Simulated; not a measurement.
# HgTe2: phonon spectrum

Aim: for HgTe2, relax to small forces and stress and test dynamical stability over the zone.

Computed with an electronic-structure code (DFT PBEsol, scalar-relativistic, plane waves, PAW, unless a step's input says otherwise).

3 further runs of the same task are left out: 3 set aside as unsound or not needed.

## Step 1: The starting structure

The structure is monoclinic, space group C2/m (No. 12). The conventional cell has a = 6.380 Å, b = 5.818 Å, c = 6.061 Å, α = 90.00°, β = 119.81°, γ = 90.00°. Around Hg (site symmetry 2/m) lie 2 Te at 2.71 Å. Te (site symmetry m) has 1 Hg at 2.71 Å and 1 Te at 2.91 Å in its first shell of neighbours.

Structure file:

```
CELL_PARAMETERS angstrom
3.15827 -2.90893 -0.44766
3.15827 2.90893 -0.44766
-2.24532 0.00000 5.62943
ATOMIC_POSITIONS crystal
Hg 0.00000 0.00000 0.00000
Te 0.49034 0.49034 0.25463
Te 0.50966 0.50966 0.74537
```

The cell was made up by rule, so the compound may not exist in this form.

This cell was relaxed beforehand with the same method: volume 32.53 Å³/atom, gap on the mesh none (metal).

It is a trial structure (swap of O by Te in HgO2), so another structure or a mixture of phases may lie lower.

## Step 2: Relaxing to 0.001 eV/Å, with the smearing for a metal

The response runs start from a cell at rest, found with their own mesh and filling of the bands.

Input file input.yaml:

```yaml
crystal:
  lattice:
    - [3.1582715514, -2.9089318401, -0.4476557303]
    - [3.1582715514, 2.9089318401, -0.4476557303]
    - [-2.2453244453, 0.0, 5.6294256773]
  atoms:
    - { symbol: Hg, position: [0.0, 0.0, 0.0] }
    - { symbol: Te, position: [0.4903367164, 0.4903367164, 0.2546254762] }
    - { symbol: Te, position: [0.5096632836, 0.5096632836, 0.7453745238] }
basis:
  ecutwfc: 420
kpoints:
  mp_grid: { grid: [12, 12, 8] }
hamiltonian:
  xc: pbesol
scf:
  occupations: { method: fermi_dirac, width: 0.15 }
output:
  forces: true
  stress: true
  eigenvalues: true
  write_density: true
  write_potential: true
  elf: true
  volumetric_format: npy
relax:
  adjacent_minimum: "off"
  f_tol: 0.001
  max_steps: 60
  cell: { stress_tol: 0.01 }
```

Launch:

```console
> dft run input.yaml --threads 4 --pin off --max-ram 12288MiB --backend cpu --events-out ev --progress --plain --runs-dir out
```

The program printed:

```text
Warning: RAYON_NUM_THREADS=4 ignored (pool sized by the plan → 4); use --threads N
band count auto-derived: 33 (N_el = 52.0; filled up to band 26; 32 by the electrons, moments and atoms)
Engine: dft, aarch64-unknown-linux-gnu
Pseudopotentials: kind: paw
Pseudopotential: Hg, paw, valence charge 20, recommended cutoff 420 eV (normal), Hg.paw
Pseudopotential: Te, paw, valence charge 16, recommended cutoff 420 eV (normal), Te.paw
Functional definition: PBEsol
  exchange = pbesol_x
  correlation = pbesol_c
Crystal: 3 atoms, lattice volume = 97.590 Å³
Basis set: ecut = 420 eV, 1895 PW (Γ), exchange–correlation on 60×60×90 points (8 copies of the dense FFT grid, shifted against one another)
Bands: 33, of which v1, the nominal top of the filled ones, is band 26 counted from 1 (25 counted from 0)
Symmetry: 4 space group operations
Space group: C2/m (ITA 12), of the structure as read, at distance tolerance 4.6e-5 Å
k-points: 320 of 1152
Non-local potential: Hg, projectors of the file, l = 0: 3, l = 1: 2, l = 2: 2, l = 3: 1
Non-local potential: Te, projectors of the file, l = 0: 2, l = 1: 2, l = 2: 2, l = 3: 2
PAW form: soft (Blöchl's): semilocal exchange-correlation on the pseudo side does not see the compensation charge
PAW frozen core: Hg, regenerated for the run's functional, and the local potential with it (the file was generated under x = pbe(κ = 0.804, μ = 0.2195149727645171), c = pbe(β = 0.06672455060314922))
PAW frozen core: Te, regenerated for the run's functional, and the local potential with it (the file was generated under x = pbe(κ = 0.804, μ = 0.2195149727645171), c = pbe(β = 0.06672455060314922))
PAW one-centre angular grid: Hg, 590 points (default); XC on 64 Gauss nodes
PAW one-centre angular grid: Te, 590 points (default); XC on 64 Gauss nodes
Initial density: superposition of atomic densities (neutral atoms: chi_scale 0, normalization atom), corrected by the library's trained network
Initial wavefunctions: pseudopotential atomic-orbital guess
Functional: x = pbesol(κ = 0.804, μ = 0.12345679012345678), c = pbesol(β = 0.046)
SCF iter   1: F=—  HF=-27470.928830 eV  |F-HF|=—  |Δ(HF+E_count)|=         —  Δρ=2.39e-3  dr2=4.90e-3  ethr=1.77e-3  ⟨swp⟩=7.7  Hψ=48328  notcnv=0  defer=3
preconditioner: auto → LDOS  [metal: Δε(μ)=0.014 eV  Ē_g=10.604 eV  σ=0.150 eV  W_gap=0.02  n_scr=28 (ndim 8)  ℏωp=18.4 eV  f_vac=0.083  D(μ)=1.36/eV (n_scr^D=6)  β→1.0]
SCF iter   2: F=—  HF=-27470.927799 eV  |F-HF|=—  |Δ(HF+E_count)|=   1.03e-3  Δρ=1.19e-3  dr2=1.06e-3  ethr=9.42e-6  ⟨swp⟩=2.5  Hψ=23144  notcnv=0  defer=3
SCF iter   3: F=—  HF=-27470.927214 eV  |F-HF|=—  |Δ(HF+E_count)|=   5.85e-4  Δρ=2.68e-4  dr2=7.97e-5  ethr=2.04e-6  ⟨swp⟩=2.0  Hψ=18581  notcnv=0  defer=3
SCF iter   4: F=—  HF=-27470.927194 eV  |F-HF|=—  |Δ(HF+E_count)|=   2.03e-5  Δρ=6.77e-5  dr2=4.58e-6  ethr=1.53e-7  ⟨swp⟩=2.0  Hψ=18686  notcnv=0  defer=3
SCF iter   5: F=—  HF=-27470.927193 eV  |F-HF|=—  |Δ(HF+E_count)|=   1.25e-6  Δρ=1.79e-5  dr2=2.55e-7  ethr=8.80e-9  ⟨swp⟩=2.0  Hψ=18618  notcnv=0  defer=3
SCF iter   6: F=-27470.927193 eV  HF=-27470.927193 eV  |F-HF|=8.52e-9  |Δ(HF+E_count)|=   6.18e-9  Δρ=5.26e-6  dr2=3.07e-8  ethr=1.92e-10  ⟨swp⟩=11.9  Hψ=78094  notcnv=0
SCF 1 converged in 6 iterations: F = -27470.927193 eV  dr2 = 3.07e-8
relax step   1: F+E_penalty+E_count = -27470.92719295 eV  Δ(F+E_penalty+E_count) = +0.000e0 eV  max|allowed force component| = 1.807e-2 eV/Å  Δτ_max = 0.0000 Å  P = +0.119 GPa  Ω = 97.590 Å³  (6 SCF iters, dr2 threshold 1.00e-7 eV, accepted)
Crystal: 3 atoms, lattice volume = 97.739 Å³
Basis set: ecut = 420 eV, 1901 PW (Γ), exchange–correlation on 60×60×90 points (8 copies of the dense FFT grid, shifted against one another)
Initial density: handed on by an earlier stage of this run
Initial wavefunctions: those handed on with the density
iter 1 solved again at ethr=5.35e-7 eV; its pass at ethr=3.10e-3 eV (dr2=2.78e-4 eV) is discarded
SCF iter   1: F=—  HF=-27470.927806 eV  |F-HF|=—  |Δ(HF+E_count)|=         —  Δρ=3.67e-4  dr2=9.87e-5  ethr=5.35e-7  ⟨swp⟩=3.0  Hψ=56545  notcnv=0
preconditioner: auto → LDOS  [metal: Δε(μ)=0.010 eV  Ē_g=10.593 eV  σ=0.150 eV  W_gap=0.02  n_scr=28 (ndim 8)  ℏωp=18.4 eV  f_vac=0.080  D(μ)=1.42/eV (n_scr^D=10)  β→1.0]
SCF iter   2: F=—  HF=-27470.927791 eV  |F-HF|=—  |Δ(HF+E_count)|=   1.54e-5  Δρ=9.13e-5  dr2=7.65e-6  ethr=1.90e-7  ⟨swp⟩=2.0  Hψ=17661  notcnv=0
SCF iter   3: F=—  HF=-27470.927790 eV  |F-HF|=—  |Δ(HF+E_count)|=   1.13e-6  Δρ=5.21e-5  dr2=3.08e-6  ethr=1.47e-8  ⟨swp⟩=2.0  Hψ=17811  notcnv=0
SCF iter   4: F=-27470.927789 eV  HF=-27470.927789 eV  |F-HF|=1.70e-7  |Δ(HF+E_count)|=   1.13e-6  Δρ=1.27e-5  dr2=1.72e-7  ethr=5.77e-10  ⟨swp⟩=9.4  Hψ=79853  notcnv=0
SCF 2 converged in 4 iterations: F = -27470.927789 eV  dr2 = 1.72e-7
relax step   2: F+E_penalty+E_count = -27470.92778863 eV  Δ(F+E_penalty+E_count) = -5.957e-4 eV  max|allowed force component| = 1.751e-2 eV/Å  Δτ_max = 0.0102 Å  P = -0.141 GPa  Ω = 97.739 Å³  energy of the carried Pulay correction = -2.777e-5 eV  (4 SCF iters, dr2 threshold 3.00e-7 eV, accepted)
Crystal: 3 atoms, lattice volume = 97.439 Å³
Basis set: ecut = 420 eV, 1893 PW (Γ), exchange–correlation on 60×60×90 points (8 copies of the dense FFT grid, shifted against one another)
iter 1 solved again at ethr=2.54e-8 eV; its pass at ethr=3.10e-3 eV (dr2=1.32e-5 eV) is discarded
SCF iter   1: F=—  HF=-27470.928014 eV  |F-HF|=—  |Δ(HF+E_count)|=         —  Δρ=1.04e-4  dr2=1.05e-5  ethr=2.54e-8  ⟨swp⟩=3.0  Hψ=54588  notcnv=0
preconditioner: auto → LDOS  [metal: Δε(μ)=0.008 eV  Ē_g=10.604 eV  σ=0.150 eV  W_gap=0.01  n_scr=28 (ndim 8)  ℏωp=18.4 eV  f_vac=0.079  D(μ)=1.42/eV (n_scr^D=10)  β→1.0]
SCF iter   2: F=—  HF=-27470.928012 eV  |F-HF|=—  |Δ(HF+E_count)|=   1.52e-6  Δρ=4.74e-5  dr2=1.97e-6  ethr=2.01e-8  ⟨swp⟩=3.0  Hψ=20372  notcnv=0
SCF iter   3: F=—  HF=-27470.928011 eV  |F-HF|=—  |Δ(HF+E_count)|=   6.08e-7  Δρ=1.32e-5  dr2=1.56e-7  ethr=3.79e-9  ⟨swp⟩=2.0  Hψ=18600  notcnv=0
SCF iter   4: F=-27470.928011 eV  HF=-27470.928011 eV  |F-HF|=2.08e-9  |Δ(HF+E_count)|=   4.76e-8  Δρ=2.53e-6  dr2=5.98e-9  ethr=1.48e-10  ⟨swp⟩=10.6  Hψ=72322  notcnv=0
SCF 3 converged in 4 iterations: F = -27470.928011 eV  dr2 = 5.98e-9
relax step   3: F+E_penalty+E_count = -27470.92801137 eV  Δ(F+E_penalty+E_count) = -2.227e-4 eV  max|allowed force component| = 6.438e-3 eV/Å  Δτ_max = 0.0020 Å  P = -0.027 GPa  Ω = 97.439 Å³  energy of the carried Pulay correction = +2.808e-5 eV  (4 SCF iters, dr2 threshold 7.71e-8 eV, accepted)
[... 9 lines left out ...]
relax step   4: F+E_penalty+E_count = -27470.92807728 eV  Δ(F+E_penalty+E_count) = -6.592e-5 eV  max|allowed force component| = 5.105e-3 eV/Å  Δτ_max = 0.0016 Å  P = +0.012 GPa  Ω = 97.307 Å³  energy of the carried Pulay correction = +5.260e-5 eV  (4 SCF iters, dr2 threshold 4.68e-9 eV, accepted)
[... 10 lines left out ...]
relax step   5: F+E_penalty+E_count = -27470.92813848 eV  Δ(F+E_penalty+E_count) = -6.119e-5 eV  max|allowed force component| = 6.199e-4 eV/Å  Δτ_max = 0.0031 Å  P = -0.002 GPa  Ω = 97.245 Å³  energy of the carried Pulay correction = +6.408e-5 eV  (5 SCF iters, dr2 threshold 3.88e-9 eV, accepted)
[... 10 lines left out ...]
relax step   6: F+E_penalty+E_count = -27470.92814510 eV  Δ(F+E_penalty+E_count) = -6.626e-6 eV  max|allowed force component| = 1.598e-4 eV/Å  Δτ_max = 0.0006 Å  P = +0.001 GPa  Ω = 97.221 Å³  energy of the carried Pulay correction = +6.863e-5 eV  (6 SCF iters, accepted)
Initial wavefunctions: pseudopotential atomic-orbital guess (no wavefunctions were taken with the density)
iter 1 solved again at ethr=2.92e-7 eV; its pass at ethr=3.10e-3 eV (dr2=1.52e-4 eV) is discarded
SCF iter   1: F=—  HF=-27470.928061 eV  |F-HF|=—  |Δ(HF+E_count)|=         —  Δρ=3.82e-5  dr2=4.56e-8  ethr=2.92e-7  ⟨swp⟩=3.7  Hψ=73566  notcnv=0
eigensolver tolerance schedule: the retry pair's looser diagonalisation over-reported the residual by 3323.04 of it (diagonalisation noise at 0.46 of the residual, at the tolerance the schedule requests for it); recorded, not acted on — ethr = c·dr2/N_el stays at c = 1.0e-1
preconditioner: auto → LDOS  [metal: Δε(μ)=0.005 eV  Ē_g=10.611 eV  σ=0.150 eV  W_gap=0.01  n_scr=28 (ndim 8)  ℏωp=18.4 eV  f_vac=0.078  D(μ)=1.43/eV (n_scr^D=10)  β→1.0]
SCF iter   2: F=—  HF=-27470.928080 eV  |F-HF|=—  |Δ(HF+E_count)|=   1.83e-5  Δρ=1.95e-6  dr2=2.34e-9  ethr=8.78e-11  ⟨swp⟩=3.0  Hψ=22234  notcnv=0
SCF iter   3: F=—  HF=-27470.928080 eV  |F-HF|=—  |Δ(HF+E_count)|=  5.09e-10  Δρ=9.89e-7  dr2=7.76e-10  ethr=4.50e-12  ⟨swp⟩=2.0  Hψ=19011  notcnv=0
SCF iter   4: F=—  HF=-27470.928080 eV  |F-HF|=—  |Δ(HF+E_count)|=  1.46e-10  Δρ=2.00e-7  dr2=2.99e-11  ethr=1.49e-12  ⟨swp⟩=2.0  Hψ=17394  notcnv=0
SCF iter   5: F=—  HF=-27470.928080 eV  |F-HF|=—  |Δ(HF+E_count)|=  3.64e-12  Δρ=5.76e-8  dr2=3.83e-12  ethr=1.00e-12  ⟨swp⟩=1.0  Hψ=10560  notcnv=0
SCF iter   6: F=-27470.928080 eV  HF=-27470.928080 eV  |F-HF|=0.00e0  |Δ(HF+E_count)|=  3.64e-12  Δρ=8.62e-9  dr2=9.47e-14  ethr=1.00e-12  ⟨swp⟩=6.9  Hψ=45706  notcnv=0
SCF 7 converged in 6 iterations: F = -27470.928080 eV  dr2 = 9.47e-14
relax step   7: F+E_penalty+E_count = -27470.92807951 eV  Δ(F+E_penalty+E_count) = +6.559e-5 eV  max|allowed force component| = 1.733e-4 eV/Å  Δτ_max = 0.0000 Å  P = +0.001 GPa  Ω = 97.221 Å³  stress off target by 5.13e-3 GPa  SCF on the basis re-selected at this cell (its energy is not comparable with the rows above)  (6 SCF iters)
basis re-selected at this cell: Δ(F+E_penalty+E_count) = +6.559e-5 eV, ΔP = +0.000 GPa vs the last step (what re-selecting the basis moved, of the pressure what is left beyond the Pulay correction that the steps carried, after the strain that the cell walked since its last selection, with what the two solves' SCF thresholds leave and, on support functions, any second-order correction that the steps lacked; it is no measure of the basis error at this ecutwfc). This SCF's stress stands 5.13e-3 GPa from its target on what of the cell is left free (relax.cell.stress_tol is 1.00e-2 GPa) and its largest allowed force component is 1.73e-4 eV/Å (relax.f_tol is 1.00e-3 eV/Å): within both
SCF converged after 6 iterations
Free energy (F): -27470.928080 eV
Harris-Foulkes:  -27470.928080 eV  (|F-HF|=0.00e0)
Internal energy: -27470.821526 eV  (E = F + TS)
E sigma→0 (E₀):  -27470.874803 eV
Entropy (-TS):   -0.106554 eV (-35.518 meV/atom)
Fermi energy:    9.058416 eV
--- Per-component energies (eV) ---
  E_band       = -1013.739308
  E_kinetic    = 965.096434
  E_local      = -5976.372841  (includes V_loc(G=0)·N_el)
  E_nonlocal   = -539.666227
  E_hartree    = 3105.085867
  E_xc         = -465.248223
  E_vxc        = -469.398999  (∫ρ·V_xc dr)
  E_paw        = -18969.701034  (= ΣΔE_a)
  E_vpaw       = -1203.569948  (= ΣTr[D̂ρ^β])
  E_aug_tail   = 0.000541  (compensation charges beyond the density's cutoff)
  E_ewald      = -5591.094325
  E_core_change = 1.078282  (= ΣΔE_core)
  E_smearing   = -0.106554  (= −TS)
  E_closure    = 0.000000  (closes the sum)
  Σ components = -27470.928080   (vs F -27470.928080, Δ=0.00e0)
--- Forces (eV/Å), atoms counted from 1 ---
  atom   1  Hg     0.00000000     0.00000000     0.00000000
  atom   2  Te     0.00008049     0.00000000     0.00017327
  atom   3  Te    -0.00008049     0.00000000    -0.00017327
  max |Σ_I F_I| component: 0.00e0 eV/Å
--- Stress (GPa, compression-positive) ---
        0.004898       0.000000      -0.001110
        0.000000      -0.000631       0.000000
       -0.001110       0.000000      -0.000071
  P = ⅓ Tr σ = 0.0014 GPa (0.014 kbar)
--- Band table (eV; the first three rows and the last of 320) ---
  k-point 0: bands = ["-105.8924", "-54.3847", "-54.2519", "-54.2177", "-27.8617", "-27.8109", "-27.7793", "-27.7592", "-27.7106", "-27.6789", "-27.6329", "-27.6282", "-27.6213", "-27.6050", "-3.6899", "-0.5369", "1.7366", "1.8596", "1.9842", "2.3564", "2.4388", "4.2561", "6.6608", "7.0037", "7.6241", "9.0333", "10.3236", "11.2556", "12.3931", "13.2082", "14.2669", "16.5702", "16.7063"]
  k-point 1: bands = ["-105.8924", "-54.3847", "-54.2519", "-54.2177", "-27.8585", "-27.8100", "-27.7803", "-27.7621", "-27.7097", "-27.6799", "-27.6327", "-27.6284", "-27.6210", "-27.6058", "-3.6182", "-0.7972", "1.7392", "1.9587", "1.9818", "2.3587", "2.4499", "4.4726", "6.4860", "7.2155", "7.6485", "8.9305", "10.2328", "11.5864", "12.5817", "12.6812", "14.3861", "16.4062", "16.7219"]
  k-point 2: bands = ["-105.8924", "-54.3847", "-54.2519", "-54.2177", "-27.8495", "-27.8075", "-27.7829", "-27.7702", "-27.7071", "-27.6824", "-27.6323", "-27.6289", "-27.6199", "-27.6077", "-3.4047", "-1.3690", "1.7338", "1.9762", "2.1001", "2.3643", "2.4783", "5.0090", "6.3968", "7.4360", "7.7191", "8.6943", "10.3512", "11.3270", "12.3076", "13.0418", "14.7507", "15.9332", "16.7878"]
  k-point 319: bands = ["-105.8924", "-54.3849", "-54.2519", "-54.2179", "-27.8314", "-27.8027", "-27.7873", "-27.7871", "-27.7018", "-27.6873", "-27.6297", "-27.6282", "-27.6179", "-27.6119", "-2.1372", "-1.9515", "1.7946", "2.1201", "2.3454", "2.4312", "2.5504", "4.4852", "5.9207", "5.9736", "7.0408", "7.1316", "8.3868", "9.9726", "11.6695", "16.2954", "16.6362", "17.8643", "18.1480"]
--- Relaxed structure (6 steps of the walk, 6 accepted, 1 SCFs on fresh bases) ---
  F+E_penalty+E_count = -27470.92807951 eV   max|allowed force component| = 1.733e-4 eV/Å   (the final SCF, on the basis selected at the relaxed cell)
  cell:  # Å, volume = 97.2211 Å³
    - [3.1544870849529145, -2.8907658887591747, -0.4617813150774449]
    - [3.1544870849529145, 2.8907658887591747, -0.46178131507744496]
    - [-2.263185963994082, -1.4965284846810011e-18, 5.662062472233599]
  atoms:
    - { symbol: Hg, position: [-4.7411510191890175e-35, -2.5342356171869906e-35, -1.6476635674459366e-35] }
    - { symbol: Te, position: [0.4925082438625911, 0.4925082438625911, 0.2568610700006484] }
    - { symbol: Te, position: [0.5074917561374089, 0.5074917561374089, 0.7431389299993519] }
```

It took 1.7 min on 4 threads of Arm Neoverse V1, shared host; peak memory 0.99 GiB.

The steps of the relaxation:

```csv
step,energy from step 1 (eV/cell),largest force component (eV/Å),pressure (GPa),volume (Å³)
1,0.0000,0.0181,0.12,97.59
2,-0.0006,0.0175,-0.14,97.74
3,-0.0008,0.0064,-0.03,97.44
4,-0.0009,0.0051,0.01,97.31
5,-0.0009,0.0006,0.00,97.25
6,-0.0010,0.0002,0.00,97.22
7,-0.0009,0.0002,0.00,97.22
```

Step 1 is the start. Step 7 repeats the geometry before it on a plane-wave basis chosen anew for that cell, so its energy need not be comparable with the rows above.

Lengths and angles in the start's conventional setting:

|  | before | after | change |
| --- | --- | --- | --- |
| a (Å) | 6.380 | 6.376 | -0.1 % |
| b (Å) | 5.818 | 5.782 | -0.6 % |
| c (Å) | 6.061 | 6.098 | +0.6 % |
| β (°) | 119.81 | 120.12 | +0.3 % |
| volume (Å³/atom) | 32.53 | 32.41 | -0.4 % |
| shortest distance (Å) | 2.714 | 2.716 | +0.1 % |
| space group (0.01 Å) | C2/m | C2/m | same |

Forces and stress were held to the start's 4 operations: a distortion of lower symmetry was not tested.

The maps below are laid out on this run's own conventional cell (a, b, c = 6.376, 5.782, 6.098 Å).

Density in a lattice plane of the grid's cell (edges 6.38 and 6.10 Å, at 0.000 of the third edge), which holds Hg and Te.

Values in e/Å³, 12 rows by 12 columns:
```
 7.99  1.60  0.19  0.08  0.10  0.21  0.48  0.72  0.54  0.41  1.32  7.37
 0.80  0.18  0.05  0.05  0.16  0.68  4.73  5.64  0.93  0.42  0.70  1.59
 0.09  0.03  0.03  0.08  0.40  4.21 17.12  7.57  0.61  0.23  0.20  0.18
 0.02  0.01  0.03  0.14  0.65  5.37  8.10  1.33  0.26  0.10  0.06  0.04
 0.01  0.01  0.04  0.15  0.49  1.00  0.70  0.33  0.14  0.07  0.03  0.02
 0.01  0.01  0.03  0.10  0.22  0.32  0.34  0.32  0.22  0.10  0.03  0.01
 0.01  0.02  0.03  0.07  0.14  0.33  0.70  1.00  0.49  0.15  0.04  0.01
 0.02  0.04  0.06  0.10  0.26  1.33  8.10  5.37  0.65  0.14  0.03  0.01
 0.09  0.18  0.20  0.23  0.61  7.57 17.12  4.21  0.40  0.08  0.03  0.03
 0.80  1.59  0.70  0.42  0.93  5.64  4.73  0.68  0.16  0.05  0.05  0.18
 7.99  7.37  1.32  0.41  0.54  0.72  0.48  0.21  0.10  0.08  0.19  1.60
17.45  7.46  0.67  0.21  0.20  0.22  0.21  0.22  0.20  0.21  0.67  7.46
```
Columns run along the first of these edges and rows up along the second, over one cell in 12 and 12 even steps from the bottom left corner. Atoms in the plane (fractional): Hg at (0.00, 0.00), Te at (0.49, 0.26), Te at (0.51, 0.74).

ELF in the same plane.

Values, 12 rows by 12 columns:
```
0.53 0.41 0.24 0.16 0.19 0.43 0.49 0.44 0.49 0.51 0.33 0.53
0.38 0.26 0.09 0.08 0.47 0.51 0.21 0.15 0.46 0.51 0.30 0.42
0.21 0.07 0.03 0.37 0.61 0.26 0.04 0.09 0.47 0.41 0.25 0.26
0.04 0.02 0.13 0.66 0.58 0.18 0.08 0.38 0.43 0.17 0.09 0.07
0.01 0.02 0.24 0.67 0.57 0.45 0.46 0.47 0.28 0.12 0.04 0.02
0.01 0.02 0.15 0.45 0.53 0.53 0.56 0.53 0.53 0.45 0.15 0.02
0.01 0.02 0.04 0.12 0.28 0.47 0.46 0.45 0.57 0.67 0.24 0.02
0.04 0.07 0.09 0.17 0.43 0.38 0.08 0.18 0.58 0.66 0.13 0.02
0.21 0.26 0.25 0.41 0.47 0.09 0.04 0.26 0.61 0.37 0.03 0.07
0.38 0.42 0.30 0.51 0.46 0.15 0.21 0.51 0.47 0.08 0.09 0.26
0.53 0.53 0.33 0.51 0.49 0.44 0.49 0.43 0.19 0.16 0.24 0.41
0.79 0.53 0.30 0.40 0.44 0.41 0.38 0.41 0.44 0.40 0.30 0.53
```
Columns run along the first of these edges and rows up along the second, over one cell in 12 and 12 even steps from the bottom left corner. Atoms in the plane (fractional): Hg at (0.00, 0.00), Te at (0.49, 0.26), Te at (0.51, 0.74).

Both are smooth fields of the valence electrons: close to the nuclei they are not physical.

Outside the cores ELF peaks at 0.77 beside Te, off the lines to its neighbours, 1.4 Å from Te; 0.59 on the Te–Hg line, 1.2 Å from Te; 0.56 on the Te–Te line, 1.5 Å from Te.

(Continued in part 2 of 2.)
